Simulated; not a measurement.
**Ga3AsN2: what a guessed cell relaxes into**

Where does this trial cell of Ga3AsN2 go when cell and atoms are let free?

Method: DFT PBE, scalar-relativistic, plane waves, PAW.

**1. The starting structure**

Symmetry: I4/mmm, No. 139, tetragonal system. The conventional cell has a = 3.613 Å, b = 3.613 Å, c = 15.331 Å, α = 90.00°, β = 90.00°, γ = 90.00°. Around Ga (site symmetry 4mm) lie 5 N at 2.56 Å and 1 As at 2.56 Å. Around Ga (site symmetry 4/mmm) lie 4 As at 2.56 Å and 2 N at 2.56 Å. As (site symmetry 4/mmm) has 6 Ga at 2.56 Å as nearest neighbours. N (site symmetry 4mm) has 6 Ga at 2.56 Å as nearest neighbours.

Structure file:

```
Ga As N
1.0
    -1.80674    1.80674    7.66534
     1.80674   -1.80674    7.66534
     1.80674    1.80674   -7.66534
Ga As N
3 1 2
Direct
  0.83333 0.83333 0.00000
  0.50000 0.50000 0.00000
  0.16667 0.16667 0.00000
  0.00000 0.00000 0.00000
  0.66667 0.66667 0.00000
  0.33333 0.33333 0.00000
```


**2. A first look at the guess**

Input file input.yaml:

```yaml
crystal:
  lattice:
    - [-1.80673735, 1.80673735, 7.66533738]
    - [1.80673735, -1.80673735, 7.66533738]
    - [1.80673735, 1.80673735, -7.66533738]
  atoms:
    - { symbol: Ga, position: [0.83333333, 0.83333333, 0.0] }
    - { symbol: Ga, position: [0.5, 0.5, 0.0] }
    - { symbol: Ga, position: [0.16666667, 0.16666667, 0.0] }
    - { symbol: As, position: [0.0, 0.0, 0.0] }
    - { symbol: "N", position: [0.66666667, 0.66666667, 0.0] }
    - { symbol: "N", position: [0.33333333, 0.33333333, 0.0] }
basis:
  ecutwfc: 420
kpoints:
  mp_grid: { grid: [6, 6, 6] }
hamiltonian:
  xc: pbe
scf:
  occupations: { method: gaussian, width: 0.1 }
  lower_state_search: "off"
output:
  forces: true
  stress: true
  eigenvalues: true
```

Command:

```bash
> dft run input.yaml --threads 1 --pin off --max-ram 2560MiB --backend cpu --events-out ev --progress --plain --runs-dir out
```

Standard output, cut to the lines that bear on the results:

```text
[...]
SCF converged after 9 iterations
Free energy (F): -16968.678263 eV
[...]
E sigma→0 (E₀):  -16968.669566 eV
Entropy (-TS):   -0.017394 eV (-2.899 meV/atom)
Fermi energy:    7.702096 eV
[...]
--- Forces (eV/Å), atoms counted from 1 ---
  atom   1  Ga    -0.00000000     0.00000000    -1.74648027
  atom   2  Ga     0.00000000     0.00000000    -0.00000000
  atom   3  Ga     0.00000000     0.00000000     1.74648027
  atom   4  As     0.00000000    -0.00000000    -0.00000000
  atom   5  N     -0.00000000    -0.00000000     0.28425117
  atom   6  N      0.00000000    -0.00000000    -0.28425117
[...]
--- Stress (GPa, compression-positive) ---
      -14.124894       0.000000       0.000000
        0.000000     -14.124894      -0.000000
        0.000000       0.000000     -14.770171
  P = ⅓ Tr σ = -14.3400 GPa (-143.400 kbar)
--- Band table (eV; the first three rows and the last of 30) ---
[...]
```

Wall time 10 s (1 thread of Intel Xeon at 2.70GHz, shared host); peak memory 0.43 GiB.

From the probe: pressure -14.3 GPa, largest force 1.75 eV/Å, gap on this mesh none (metal). A guess like this is first relaxed loosely on the coarse mesh.

(Part 1 of 4 ends here.)
